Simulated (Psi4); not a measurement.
# C2F5 (SMILES F[C](F)C(F)(F)F) at UCCSD/cc-pVDZ, part 2 of 2

Psi4 1.11. The steps go on from the part before.

### 3 The quartet at the same level

File run.py:

```python
import psi4

psi4.set_memory(2200000000)
psi4.set_num_threads(1)
psi4.core.set_output_file('output.dat', False)

molecule = psi4.geometry("""
0 4
F      1.561030    -0.846020     0.512950
C      0.322010    -0.468420     0.723150
F     -0.464130    -1.481230     1.002660
C     -0.228340     0.480800    -0.320510
F      0.577960     1.527090    -0.444820
F     -1.434800     0.896110     0.043240
F     -0.333720    -0.108340    -1.516660
symmetry c1
""")

psi4.set_options({
    'basis': 'cc-pVDZ',
    'reference': 'uhf',
    'puream': True,
    'e_convergence': 1e-09,
    'd_convergence': 1e-08,
    'scf_type': 'pk',
    'num_frozen_docc': 7,
    'maxiter': 100,
})

energy_value = psi4.energy('ccsd')
print('E =', round(energy_value, 9))
```

On the command line:

```
python run.py
```

output.dat:

```text
=> Loading Basis Set <=

    Name: CC-PVDZ
    Role: ORBITAL
    Keyword: BASIS

         ---------------------------------------------------------
                                   SCF
                              UHF Reference
                        1 Threads,   2098 MiB Core
         ---------------------------------------------------------

  ==> Geometry <==

    Molecular point group: c1
    Full point group: C1

    Geometry (in Angstrom), charge = 0, multiplicity = 4:

       Center              X                  Y                   Z               Mass
    ------------   -----------------  -----------------  -----------------  -----------------
         F            1.566537516078    -0.845290285367     0.536629295171    18.998403162730
         C            0.327517516078    -0.467690285367     0.746829295171    12.000000000000
         F           -0.458622483922    -1.480500285367     1.026339295171    18.998403162730
         C           -0.222832483922     0.481529714633    -0.296830704829    12.000000000000
         F            0.583467516078     1.527819714633    -0.421140704829    18.998403162730
         F           -1.429292483922     0.896839714633     0.066919295171    18.998403162730
         F           -0.328212483922    -0.107610285367    -1.492980704829    18.998403162730

  Running in c1 symmetry.

  Rotational constants: A =      0.12591  B =      0.08037  C =      0.06610 [cm^-1]
  Rotational constants: A =   3774.72703  B =   2409.58098  C =   1981.50833 [MHz]
  Nuclear repulsion =  346.112002362467138

  Charge       = 0
  Multiplicity = 4
  Electrons    = 57
  Nalpha       = 30
  Nbeta        = 27

  ==> Algorithm <==

  SCF Algorithm Type is PK.
  DIIS enabled.
  MOM disabled.
  Fractional occupation disabled.
  Guess Type is SAD.
  Energy threshold   = 1.00e-09
  Density threshold  = 1.00e-08
  Integral threshold = 1.00e-12

  ==> Primary Basis <==

  Basis Set: CC-PVDZ
    Blend: CC-PVDZ
    Number of shells: 42
    Number of basis functions: 98
    Number of Cartesian functions: 105
    Spherical Harmonics?: true
    Max angular momentum: 2

  ==> Integral Setup <==

  Using in-core PK algorithm.
   Calculation information:
      Number of atoms:                   7
      Number of AO shells:              42
      Number of primitives:            154
      Number of atomic orbitals:       105
      Number of basis functions:        98

      Integral cutoff                 1.00e-12
      Number of threads:                 1

  Performing in-core PK
  Using 23537052 doubles for integral storage.
  We computed 359061 shell quartets total.
  Whereas there are 408156 unique shell quartets.

  ==> DiskJK: Disk-Based J/K Matrices <==

    J tasked:                  Yes
    K tasked:                  Yes
    wK tasked:                  No
    Memory [MiB]:             1573
    Schwarz Cutoff:          1E-12

  Minimum eigenvalue in the overlap matrix is 4.2771882352E-03.
  Reciprocal condition number of the overlap matrix is 1.0779371707E-03.
    Using symmetric orthogonalization.

  ==> Pre-Iterations <==

  SCF Guess: Superposition of Atomic Densities via on-the-fly atomic UHF (no occupation information).

   -------------------------
    Irrep   Nso     Nmo
   -------------------------
     A         98      98
   -------------------------
    Total      98      98
   -------------------------

  ==> Iterations <==

                        Total Energy        Delta E     RMS |[F,P]|

   @UHF iter SAD:  -572.18695115884373   -5.72187e+02   0.00000e+00
   @UHF iter   1:  -572.27916903143182   -9.22179e-02   5.70681e-03 DIIS/ADIIS
   @UHF iter   2:  -572.37574353963169   -9.65745e-02   3.51520e-03 DIIS/ADIIS
   @UHF iter   3:  -572.41941838391529   -4.36748e-02   7.63925e-04 DIIS/ADIIS
   @UHF iter   4:  -572.42414385773031   -4.72547e-03   2.33088e-04 DIIS/ADIIS
   @UHF iter   5:  -572.42494835107402   -8.04493e-04   1.04448e-04 DIIS/ADIIS
   @UHF iter   6:  -572.42513280417279   -1.84453e-04   5.11128e-05 DIIS
   @UHF iter   7:  -572.42517349510229   -4.06909e-05   2.45525e-05 DIIS
   @UHF iter   8:  -572.42518508836429   -1.15933e-05   9.12220e-06 DIIS
   @UHF iter   9:  -572.42518664891588   -1.56055e-06   4.09140e-06 DIIS
   @UHF iter  10:  -572.42518698641265   -3.37497e-07   1.85172e-06 DIIS
   @UHF iter  11:  -572.42518706055864   -7.41460e-08   9.75284e-07 DIIS
   @UHF iter  12:  -572.42518707780425   -1.72456e-08   4.23306e-07 DIIS
   @UHF iter  13:  -572.42518708200134   -4.19709e-09   2.01253e-07 DIIS
   @UHF iter  14:  -572.42518708283433   -8.32983e-10   1.01166e-07 DIIS
   @UHF iter  15:  -572.42518708310013   -2.65800e-10   4.79587e-08 DIIS
   @UHF iter  16:  -572.42518708314913   -4.89990e-11   3.09300e-08 DIIS
   @UHF iter  17:  -572.42518708317539   -2.62617e-11   1.72481e-08 DIIS
   @UHF iter  18:  -572.42518708318642   -1.10276e-11   1.08563e-08 DIIS
   @UHF iter  19:  -572.42518708319074   -4.32010e-12   7.03486e-09 DIIS
  Energy and wave function converged.

  ==> Post-Iterations <==

   @Spin Contamination Metric:   2.180310774E-02
   @S^2 Expected:                3.750000000E+00
   @S^2 Observed:                3.771803108E+00
   @S   Expected:                1.500000000E+00
   @S   Observed:                1.500000000E+00

    Orbital Energies [Eh]
    ---------------------

    Alpha Occupied:

       1A    -26.391559     2A    -26.391520     3A    -26.386779
       4A    -26.383134     5A    -26.383109     6A    -11.560823
       7A    -11.491402     8A     -1.798120     9A     -1.758888
[... 6 lines of this table left out ...]
      28A     -0.690738    29A     -0.484535    30A     -0.125683

    Alpha Virtual:

      31A      0.264205    32A      0.369875    33A      0.384991
      34A      0.403394    35A      0.438942    36A      0.559658
      37A      0.592130    38A      0.616876    39A      0.637763
[... 19 lines of this table left out ...]
      97A      4.545632    98A      4.577565

    Beta Occupied:

       1A    -26.379019     2A    -26.374081     3A    -26.374038
       4A    -26.362919     5A    -26.362888     6A    -11.545955
       7A    -11.447114     8A     -1.755023     9A     -1.701037
[... 5 lines of this table left out ...]
      25A     -0.674240    26A     -0.671347    27A     -0.647080

    Beta Virtual:

      28A     -0.182870    29A      0.112834    30A      0.332773
      31A      0.338734    32A      0.396269    33A      0.472373
      34A      0.488051    35A      0.519393    36A      0.622351
[... 20 lines of this table left out ...]
      97A      4.576292    98A      4.607168

    Final Occupation by Irrep:
              A
    DOCC [    27 ]
    SOCC [     3 ]
    NA   [    30 ]
    NB   [    27 ]

  @UHF Final Energy:  -572.42518708319074

   => Energetics <=

    Nuclear Repulsion Energy =            346.1120023624671376
    One-Electron Energy =               -1485.0917440734451702
    Two-Electron Energy =                 566.5545546277872972
    Total Energy =                       -572.4251870831907354

  UHF NO Occupations:
  HONO-2 :   28  A 1.0000000
  HONO-1 :   29  A 1.0000000
  HONO-0 :   30  A 1.0000000
  LUNO+0 :   31  A 0.0041033
  LUNO+1 :   32  A 0.0017934
  LUNO+2 :   33  A 0.0016985
  LUNO+3 :   34  A 0.0010737

Computation Completed

Properties will be evaluated at   0.000000,   0.000000,   0.000000 [a0]

Properties computed using the SCF density matrix

 Multipole Moments:

 ------------------------------------------------------------------------------------
     Multipole            Electronic (a.u.)      Nuclear  (a.u.)        Total (a.u.)
 ------------------------------------------------------------------------------------

 L = 1.  Multiply by 2.5417464519 to convert [e a0] to [Debye]
 Dipole X            :         -0.0687753            0.0623769           -0.0063984
 Dipole Y            :          0.1130640            0.0082463            0.1213103
 Dipole Z            :         -0.1372803            0.2681329            0.1308526
 Magnitude           :                                                    0.1785484

 ------------------------------------------------------------------------------------

	total time  =          8 seconds =       0.13 minutes
 MINTS: Wrapper to libmints.

   Calculation information:
      Number of threads:                 1
      Number of atoms:                   7
      Number of AO shells:              42
      Number of SO shells:              42
      Number of primitives:            154
      Number of atomic orbitals:       105
      Number of basis functions:        98

      Number of irreps:                  1
      Integral cutoff                 1.00e-12
      Number of functions per irrep: [  98 ]

 OEINTS: Overlap, kinetic, potential, dipole, and quadrupole integrals
         stored in file 35.

      Computing two-electron integrals...done
      Computed 10137056 non-zero two-electron integrals.
        Stored in file 33.

	Wfn Parameters:
	--------------------
	Wavefunction         = CCSD
	Number of irreps     = 1
	Number of MOs        = 98
	Number of active MOs = 91
	AO-Basis             = NONE
	Semicanonical        = false
	Reference            = UHF
	Print Level          = 1

	IRREP	# MOs	# FZDC	# DOCC	# SOCC	# VIRT	# FZVR
	-----	-----	------	------	------	------	------
	 A	   98	    7	    20	    3	    68	    0
	Transforming integrals...
	IWL integrals will be deleted.
	(OO|OO)...
	Presorting SO-basis two-electron integrals.
	Sorting File: SO Ints (nn|nn) nbuckets = 1
	Constructing frozen core operators
	Starting AA/AB first half-transformation.
	Sorting AA/AB half-transformed integrals.
	Starting BB first half-transformation.
	Sorting BB half-transformed integrals.
	First half integral transformation complete.
	Starting AA second half-transformation.
	Starting AB second half-transformation.
	Starting BB second half-transformation.
	Two-electron integral transformation complete.
	(OO|OV)...
	Starting AA second half-transformation.
	Starting AB second half-transformation.
	Starting BB second half-transformation.
	Two-electron integral transformation complete.
	(OO|VV)...
	Starting AA second half-transformation.
	Starting AB second half-transformation.
	Starting BB second half-transformation.
	Two-electron integral transformation complete.
	(OV|OO)...
	Starting AA/AB first half-transformation.
	Sorting AA/AB half-transformed integrals.
	Starting BB first half-transformation.
	Sorting BB half-transformed integrals.
	First half integral transformation complete.
	Starting AA second half-transformation.
	Starting AB second half-transformation.
	Starting BB second half-transformation.
	Two-electron integral transformation complete.
	(OV|OV)...
	Starting AA second half-transformation.
	Starting AB second half-transformation.
	Starting BB second half-transformation.
	Two-electron integral transformation complete.
	(OV|VV)...
	Starting AA second half-transformation.
	Starting AB second half-transformation.
	Starting BB second half-transformation.
	Two-electron integral transformation complete.
	(VV|OO)...
	Starting AA/AB first half-transformation.
	Sorting AA/AB half-transformed integrals.
	Starting BB first half-transformation.
	Sorting BB half-transformed integrals.
	First half integral transformation complete.
	Starting AA second half-transformation.
	Starting AB second half-transformation.
	Starting BB second half-transformation.
	Two-electron integral transformation complete.
	(VV|OV)...
	Starting AA second half-transformation.
	Starting AB second half-transformation.
	Starting BB second half-transformation.
	Two-electron integral transformation complete.
	(VV|VV)...
	Starting AA second half-transformation.
	Starting AB second half-transformation.
	Starting BB second half-transformation.
	Two-electron integral transformation complete.
	Frozen core energy     =   -595.43884280555073

	Size of irrep 0 of <AB|CD> integrals:      5.189 (MW) /     41.514 (MB)
	Total:                                     5.189 (MW) /     41.514 (MB)

	Size of irrep 0 of <ab|cd> integrals:      6.175 (MW) /     49.402 (MB)
	Total:                                     6.175 (MW) /     49.402 (MB)

	Size of irrep 0 of <Ab|Cd> integrals:     23.310 (MW) /    186.477 (MB)
	Total:                                    23.310 (MW) /    186.477 (MB)

	Size of irrep 0 of <IA|BC> integrals:      7.232 (MW) /     57.855 (MB)
	Total:                                     7.232 (MW) /     57.855 (MB)

	Size of irrep 0 of <ia|bc> integrals:      7.158 (MW) /     57.266 (MB)
	Total:                                     7.158 (MW) /     57.266 (MB)

	Size of irrep 0 of <Ia|Bc> integrals:      7.884 (MW) /     63.073 (MB)
	Total:                                     7.884 (MW) /     63.073 (MB)

	Size of irrep 0 of <iA|bC> integrals:      6.566 (MW) /     52.529 (MB)
	Total:                                     6.566 (MW) /     52.529 (MB)

	Size of irrep 0 of tIjAb amplitudes:       2.221 (MW) /     17.767 (MB)
	Total:                                     2.221 (MW) /     17.767 (MB)

	Nuclear Rep. energy          =    346.11200236246714
	SCF energy                   =   -572.42518708319074
	One-electron energy          =   -604.04839853220506
	Two-electron (AA) energy     =     74.19880293421980
	Two-electron (BB) energy     =     54.88833308212947
	Two-electron (AB) energy     =    151.86291587574283
	Two-electron energy          =    280.95005189209212
	Reference energy             =   -572.42518708319653

	total time  =         16 seconds =       0.27 minutes
            **************************
            *                        *
            *        CCENERGY        *
            *                        *
            **************************

    Nuclear Rep. energy (wfn)     =  346.112002362467138
    SCF energy          (wfn)     = -572.425187083190735
    Reference energy    (file100) = -572.425187083196533

    Input parameters:
    -----------------
    Wave function   =     CCSD
    Reference wfn   =     UHF
    Brueckner       =     No
    Memory (Mbytes) =     2200.0
    Maxiter         =    100
    R_Convergence   =     1.0e-07
    E_Convergence   =     1.0e-09
    Restart         =     Yes
    DIIS            =     Yes
    AO Basis        =     NONE
    ABCD            =     NEW
    Cache Level     =     2
    Cache Type      =     LRU
    Print Level     =     1
    Num. of threads =     1
    # Amps to Print =     10
    Print MP2 Amps? =     No
    Analyze T2 Amps =     No
    Print Pair Ener =     No
    Local CC        =     No
    SCS-MP2         =     False
    SCSN-MP2        =     False
    SCS-CCSD        =     False

MP2 correlation energy -1.1911957743083248
                Solving CC Amplitude Equations
                ------------------------------
  Iter             Energy              RMS        T1Diag      D1Diag    New D1Diag    D2Diag
  ----     ---------------------    ---------   ----------  ----------  ----------   --------
     0        -1.191195774308325    0.000e+00    0.000000    0.000000    0.000000    0.000000
     1        -1.162808316920112    1.582e-01    0.021181    0.000000    0.000000    0.000000
     2        -1.193837634216963    5.081e-02    0.020602    0.000000    0.000000    0.000000
[... 25 lines of this table left out ...]
    28        -1.202425685501839    3.902e-08    0.030801    0.000000    0.000000    0.000000

    Iterations converged.

    Largest TIA Amplitudes:
             12   1         0.0272655755
              9   0        -0.0223803538
             22  14        -0.0175075884
             17   0         0.0159309352
             10   3        -0.0150710635
             21   4        -0.0149903978
              9   4         0.0144692615
             22  37         0.0117285955
              6   2         0.0110921785
              8  11        -0.0107215337

    Largest Tia Amplitudes:
              9   0         0.1418939006
             11   1         0.0635889491
              6   0        -0.0452006985
              5   0        -0.0415578619
             14   0        -0.0310643624
             12   1        -0.0217257285
             13   3        -0.0181067854
              7   1         0.0176135310
             14   2         0.0168557050
             17   0         0.0163359131

    Largest TIJAB Amplitudes:
     22  21   3   1        -0.0242219671
     22  21   5   3        -0.0172798082
     22  21   4   3         0.0161992795
     22  19   3   1         0.0152739983
     22   5   3   1         0.0146912236
     22   8   3   1        -0.0126203809
     22   5   3   2        -0.0117058307
     22  21   3   0         0.0111178403
     22   8   5   3        -0.0108992280
     22  21   9   5        -0.0107846181

    Largest Tijab Amplitudes:
     16  10   1   0        -0.0169774692
     14  11   1   0        -0.0142196404
     19  16   1   0         0.0126204948
     17  12   4   0        -0.0118182968
     19  13   4   0         0.0116956705
     11  10  13   1         0.0116890388
     14   9   6   0         0.0104093533
     10   9  13   0        -0.0103941677
     19  10   2   0         0.0102830832
      9   8   3   0        -0.0101352100

    Largest TIjAb Amplitudes:
     22  14   3   0        -0.0498635460
     22  19   0   0        -0.0369817044
     22  19   2   0         0.0357121726
     22  17   3   0        -0.0298203085
     22  10   0   0        -0.0205916800
     22  15   2   0        -0.0191245733
     22   9   7   0         0.0189829383
     22  13   2   0         0.0179581584
     21  14   0   0         0.0153714667
     22   5   3   6         0.0147397700

    SCF energy       (wfn)                    = -572.425187083190735
    Reference energy (file100)                = -572.425187083196533

    Opposite-spin MP2 correlation energy      =   -0.846006619943732
    Same-spin MP2 correlation energy          =   -0.345189154364593
    Singles MP2 correlation energy            =   -0.000000000000000
    MP2 correlation energy                    =   -1.191195774308325
      * MP2 total energy                      = -573.616382857504846

    Opposite-spin CCSD correlation energy     =   -0.893504557918364
    Same-spin CCSD correlation energy         =   -0.308921127583475
    Singles CCSD correlation energy           =    0.000000000000000
    CCSD correlation energy                   =   -1.202425685501839
      * CCSD total energy                     = -573.627612768698327
```

On the terminal:

```text
E = -573.627612769
```

Run time: 5.7 min. Hardware: 1 thread of Intel Xeon Platinum 8259CL at 2.50GHz (Skylake/Cascade Lake), shared host; peak memory 0.9 GiB.

### 4 Results

The summary covers parts 1 to 2.

Level: UCCSD/cc-pVDZ, 7 core orbitals frozen.

| quantity | value |
| --- | --- |
| doublet: total energy | -574.08106 Eh |
| doublet: HOMO energy (Hartree–Fock orbitals) (highest over α and β) | -12.58 eV |
| doublet: LUMO energy (Hartree–Fock orbitals) (lowest over α and β) | 2.56 eV |
| doublet: correlation energy (7 core orbitals frozen) | -1175.1 mEh |
| doublet: ⟨S²⟩ of the reference determinant | 0.756 |
| doublet: T1 diagnostic | 0.019 |
| quartet: total energy | -573.62761 Eh |
| quartet: HOMO energy (Hartree–Fock orbitals) (highest over α and β) | -3.42 eV |
| quartet: correlation energy (7 core orbitals frozen) | -1202.4 mEh |
| quartet: ⟨S²⟩ of the reference determinant | 3.772 |
| quartet: T1 diagnostic | 0.031 |
| vertical energy of the quartet above the doublet | 12.339 eV |

In words: At this shape the quartet lies 12.34 eV (1191 kJ/mol) above the doublet.
